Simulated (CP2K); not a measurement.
# GeH2ClF (SMILES [F][GeH2][Cl]) at HCTH120-D3(BJ)/SZV-MOLOPT-SR-GTH (core potential, ngrids 5)

Aim: the vertical singlet–triplet gap of GeH2ClF at HCTH120-D3(BJ)/SZV-MOLOPT-SR-GTH (core potential, ngrids 5), from 2 runs. 

Program for the calculation: CP2K 2026.2.

1 further run of the same task is left out (set aside as unsound or not needed). Runs told in other sessions of the task aren't counted.

## Step 1: The system as given

GeH2ClF: 5 atoms, total charge 0, spin state singlet. SMILES: `[F][GeH2][Cl]`. Geometry: relaxed at PBE0-D4/def2-TZVP.

Bond lengths: F1–Ge2 1.730 Å, Ge2–Cl3 2.133 Å, Ge2–H4 1.528 Å, Ge2–H5 1.528 Å. Angles: F1–Ge2–Cl3 106.4°, F1–Ge2–H4 107.1°, F1–Ge2–H5 107.1°, Cl3–Ge2–H4 109.1°, Cl3–Ge2–H5 109.1°, H4–Ge2–H5 117.4°.

## Step 2: Energy and forces at HCTH120-D3(BJ)/SZV-MOLOPT-SR-GTH (core potential, ngrids 5)

molecule.inp

```
&GLOBAL
   PROJECT_NAME molecule
   RUN_TYPE ENERGY_FORCE
   PRINT_LEVEL MEDIUM
&END

&FORCE_EVAL
   METHOD QS
   &DFT
      BASIS_SET_FILE_NAME BASIS_MOLOPT
      POTENTIAL_FILE_NAME GTH_POTENTIALS
      &QS
         METHOD GPW
         EPS_DEFAULT 1.0E-10
      &END
      &MGRID
         CUTOFF 350
         REL_CUTOFF 60
         NGRIDS 5
      &END
      &POISSON
         PERIODIC NONE
         POISSON_SOLVER WAVELET
      &END
      &SCF
         SCF_GUESS ATOMIC
         EPS_SCF 1.0E-07
         MAX_SCF 150
         ADDED_MOS 3
         &DIAGONALIZATION
            ALGORITHM STANDARD
         &END
         &MIXING
            METHOD BROYDEN_MIXING
            ALPHA 0.3
            NBUFFER 8
         &END
      &END
      &XC
         &XC_FUNCTIONAL HCTH120
         &END
         &VDW_POTENTIAL
            POTENTIAL_TYPE PAIR_POTENTIAL
            &PAIR_POTENTIAL
               TYPE DFTD3(BJ)
               PARAMETER_FILE_NAME dftd3.dat
               REFERENCE_FUNCTIONAL HCTH120
               R_CUTOFF 15
            &END
         &END
      &END
      &PRINT
         &MOMENTS
            PERIODIC F
            REFERENCE COM
            MAX_MOMENT 1
         &END
         &MO ON
            ENERGIES T
            OCCUPATION_NUMBERS T
            NDIGITS 6
            &EACH
               QS_SCF 0
            &END
            ADD_LAST NUMERIC
         &END
         &HIRSHFELD OFF
         &END
      &END
   &END
   &SUBSYS
      &CELL
         ABC 9.9 9.9 9.9
         PERIODIC NONE
      &END
      &COORD
         F     -0.242000    -0.508000     1.588600
         Ge     0.139900    -0.089200    -0.045500
         Cl    -1.390300     1.244900    -0.698900
         H      0.067600    -1.375500    -0.867400
         H      1.474700     0.654200    -0.018300
      &END
      &TOPOLOGY
         &CENTER_COORDINATES
         &END
      &END
      &KIND F
         BASIS_SET SZV-MOLOPT-SR-GTH-q7
         POTENTIAL GTH-PBE-q7
      &END
      &KIND Ge
         BASIS_SET SZV-MOLOPT-SR-GTH-q4
         POTENTIAL GTH-PBE-q4
      &END
      &KIND Cl
         BASIS_SET SZV-MOLOPT-SR-GTH-q7
         POTENTIAL GTH-PBE-q7
      &END
      &KIND H
         BASIS_SET SZV-MOLOPT-SR-GTH-q1
         POTENTIAL GTH-PBE-q1
      &END
   &END
   &PRINT
      &FORCES ON
      &END
   &END
&END
```

The run is started by

```bash
$ OMP_NUM_THREADS=1 cp2k.psmp -i molecule.inp -o molecule.out
```

The log of the run, cut to the lines that bear on the results:

```text
CP2K| version string:                                       CP2K version 2026.2
[...]
 GLOBAL| Method name                                                        CP2K
[...]
 GLOBAL| Run type                                                   ENERGY_FORCE
[...]
 DFT| Spin restricted Kohn-Sham (RKS) calculation                            RKS
 DFT| Multiplicity                                                             1
[...]
 DFT| Charge                                                                   0
[...]
 FUNCTIONAL| HCTH:
[...]
 QS| Method:                                                                 GPW
[...]
 QS| Density cutoff [a.u.]:                                                175.0
[...]
 QS| Relative density cutoff [a.u.]:                                        30.0
[...]
                             - Atoms:                                          5
[...]
                             - Spherical basis functions:                     14
[...]
 Number of electrons:                                                         20
[...]
     1 NoMix/Diag. 0.30E+00    1.1     1.15646418       -44.0877625484 -4.41E+01
[...]
    22 Broy./Diag. 0.30E+00    1.0     0.00000010       -44.4840499135 -3.73E-07
  *** SCF run converged in    22 steps ***
[...]
  Overlap energy of the core charge distribution:               0.00000165024443
  Self energy of the core charge distribution:               -109.20551263817508
  Core Hamiltonian energy:                                     29.93845775918307
  Hartree energy:                                              44.64976464508962
  Exchange-correlation energy:                                 -9.86102588856176
  Dispersion energy:                                           -0.00573544123658
  Total energy:                                               -44.48404991345631
[...]
                     Mulliken Population Analysis
 #  Atom  Element  Kind  Atomic population                           Net charge
       1     F        1          7.496275                             -0.496275
       2     Ge       2          3.236368                              0.763632
       3     Cl       3          7.316357                             -0.316357
       4     H        4          0.975526                              0.024474
       5     H        4          0.975474                              0.024526
 # Total charge                             20.000000                 -0.000000
[...]
  Dipole moment [Debye]
    X=  0.2682121E+01 Y= -0.1107417E+01 Z= -0.1797466E+01  Total=      3.4133599
 ENERGY| Total FORCE_EVAL ( QS ) energy [hartree]            -44.484049789796849
 FORCES| Atomic forces [hartree/bohr]
 FORCES|   Atom     x               y               z               |f|
 FORCES|      1 -1.35111045E-02 -2.29564606E-02  4.14978175E-02   4.93114377E-02
 FORCES|      2  5.54289169E-02 -2.12747941E-02 -4.11706668E-02   7.22496055E-02
 FORCES|      3 -3.30083763E-02  2.90517117E-02 -1.48381856E-02   4.64082602E-02
 FORCES|      4  6.59676750E-04  1.18328712E-02  7.18389198E-03   1.38585828E-02
 FORCES|      5 -1.21641716E-02 -6.62874393E-03 -5.45795453E-04   1.38638093E-02
 FORCES| Sum    -2.59505880E-03 -9.97541574E-03 -7.87293843E-03
 FORCES| Total atomic force                                       1.29702124E-02
[...]
```

It took 24 s on 1 thread of Arm Neoverse V2, shared host; peak memory 1.3 GiB.

## Step 3: The triplet

job.inp

```
&FORCE_EVAL
  METHOD QUICKSTEP
  &DFT
    BASIS_SET_FILE_NAME BASIS_MOLOPT
    POTENTIAL_FILE_NAME GTH_POTENTIALS
    CHARGE 0
    MULTIPLICITY 3
    LSD T
    &QS
      METHOD GPW
      EPS_DEFAULT 1.0E-10
    &END QS
    &MGRID
      CUTOFF 350
      REL_CUTOFF 60
      NGRIDS 5
    &END MGRID
    &POISSON
      PERIODIC NONE
      POISSON_SOLVER WAVELET
    &END POISSON
    &SCF
      SCF_GUESS ATOMIC
      EPS_SCF 1.0E-06
      MAX_SCF 40
      &OT ON
        MINIMIZER DIIS
        PRECONDITIONER FULL_ALL
      &END OT
      &OUTER_SCF
        EPS_SCF 1.0E-06
        MAX_SCF 2
      &END OUTER_SCF
    &END SCF
    &XC
      &XC_FUNCTIONAL
        &GGA_XC_HCTH_120
        &END GGA_XC_HCTH_120
      &END XC_FUNCTIONAL
      &VDW_POTENTIAL
        POTENTIAL_TYPE PAIR_POTENTIAL
        &PAIR_POTENTIAL
          TYPE DFTD3(BJ)
          PARAMETER_FILE_NAME dftd3.dat
          REFERENCE_FUNCTIONAL HCTH120
          R_CUTOFF 15
        &END PAIR_POTENTIAL
      &END VDW_POTENTIAL
    &END XC
    &PRINT
      &MOMENTS
        PERIODIC F
        REFERENCE COM
        MAX_MOMENT 1
      &END MOMENTS
      &MO_CUBES
        NLUMO 2
        NHOMO -1
        WRITE_CUBE F
      &END MO_CUBES
      &HIRSHFELD OFF
      &END HIRSHFELD
    &END PRINT
  &END DFT
  &SUBSYS
    &CELL
      ABC [angstrom] 9.9 9.9 9.9
      PERIODIC NONE
    &END CELL
    &COORD
      F     -0.242000    -0.508000     1.588600
      Ge     0.139900    -0.089200    -0.045500
      Cl    -1.390300     1.244900    -0.698900
      H      0.067600    -1.375500    -0.867400
      H      1.474700     0.654200    -0.018300
    &END COORD
    &TOPOLOGY
      &CENTER_COORDINATES
      &END CENTER_COORDINATES
    &END TOPOLOGY
    &KIND F
      BASIS_SET SZV-MOLOPT-SR-GTH-q7
      POTENTIAL GTH-PBE-q7
    &END KIND
    &KIND Ge
      BASIS_SET SZV-MOLOPT-SR-GTH-q4
      POTENTIAL GTH-PBE-q4
    &END KIND
    &KIND Cl
      BASIS_SET SZV-MOLOPT-SR-GTH-q7
      POTENTIAL GTH-PBE-q7
    &END KIND
    &KIND H
      BASIS_SET SZV-MOLOPT-SR-GTH-q1
      POTENTIAL GTH-PBE-q1
    &END KIND
  &END SUBSYS
  &PRINT
    &FORCES ON
    &END FORCES
  &END PRINT
&END FORCE_EVAL

&GLOBAL
  PROJECT job
  RUN_TYPE ENERGY_FORCE
  PRINT_LEVEL MEDIUM
&END GLOBAL
```

The run is started by

```bash
$ OMP_NUM_THREADS=1 cp2k.psmp -i job.inp -o job.out
```

The log of the run, cut to the lines that bear on the results:

```text
CP2K| version string:                                       CP2K version 2026.2
[...]
 GLOBAL| Method name                                                        CP2K
[...]
 GLOBAL| Run type                                                   ENERGY_FORCE
[...]
 DFT| Spin unrestricted (spin-polarized) Kohn-Sham calculation               UKS
 DFT| Multiplicity                                                             3
[...]
 DFT| Charge                                                                   0
[...]
 FUNCTIONAL| GGA_XC_HCTH_120:
[...]
 QS| Method:                                                                 GPW
[...]
 QS| Density cutoff [a.u.]:                                                175.0
[...]
 QS| Relative density cutoff [a.u.]:                                        30.0
[...]
                             - Atoms:                                          5
[...]
                             - Spherical basis functions:                     14
[...]
 Number of electrons:                                                         11
[...]
     1 OT DIIS     0.15E+00    2.1     0.08509219       -43.8561710775 -4.39E+01
[...]
    31 OT DIIS     0.15E+00    1.8     0.00000046       -44.2090628454 -2.63E-10
  *** SCF run converged in    31 steps ***
[...]
  Overlap energy of the core charge distribution:               0.00000165024443
  Self energy of the core charge distribution:               -109.20551263817508
  Core Hamiltonian energy:                                     30.37761171884141
  Hartree energy:                                              44.50429237431648
  Exchange-correlation energy:                                 -9.87972050940999
  Dispersion energy:                                           -0.00573544123658
  Total energy:                                               -44.20906284541933
[...]
  Dipole moment [Debye]
    X=  0.2084503E+01 Y= -0.5795768E+00 Z= -0.2070319E+01  Total=      2.9945420
[...]
 HOMO - LUMO gap [eV] :    0.234752
 ENERGY| Total FORCE_EVAL ( QS ) energy [hartree]            -44.209062845432719
[...]
```

Run time: 2.2 min. Hardware: 1 thread of Arm Neoverse V2, shared host; peak memory 0.92 GiB.

## Step 4: Outcome

Level: HCTH120-D3(BJ)/SZV-MOLOPT-SR-GTH (core potential, ngrids 5).

| quantity | value |
| --- | --- |
| singlet: total energy | -44.48405 Eh |
| singlet: dipole moment | 3.41 D |
| singlet: HOMO energy | -6.82 eV |
| singlet: LUMO energy | 0.51 eV |
| singlet: HOMO–LUMO gap | 7.32 eV |
| singlet: dispersion energy | -15.06 kJ/mol |
| triplet: total energy | -44.20906 Eh |
| triplet: dipole moment | 2.99 D |
| triplet: HOMO energy (highest over α and β) | 0.87 eV |
| triplet: dispersion energy | -15.06 kJ/mol |
| triplet: ⟨S²⟩ | 2.001 |
| triplet: largest force on an atom | 11.631 eV/Å |
| vertical energy of the triplet above the singlet | 7.483 eV |

**Reading.** At this shape the triplet lies 7.48 eV (722 kJ/mol) above the singlet. In a minimal basis such a difference can be off by several eV, whatever the method.
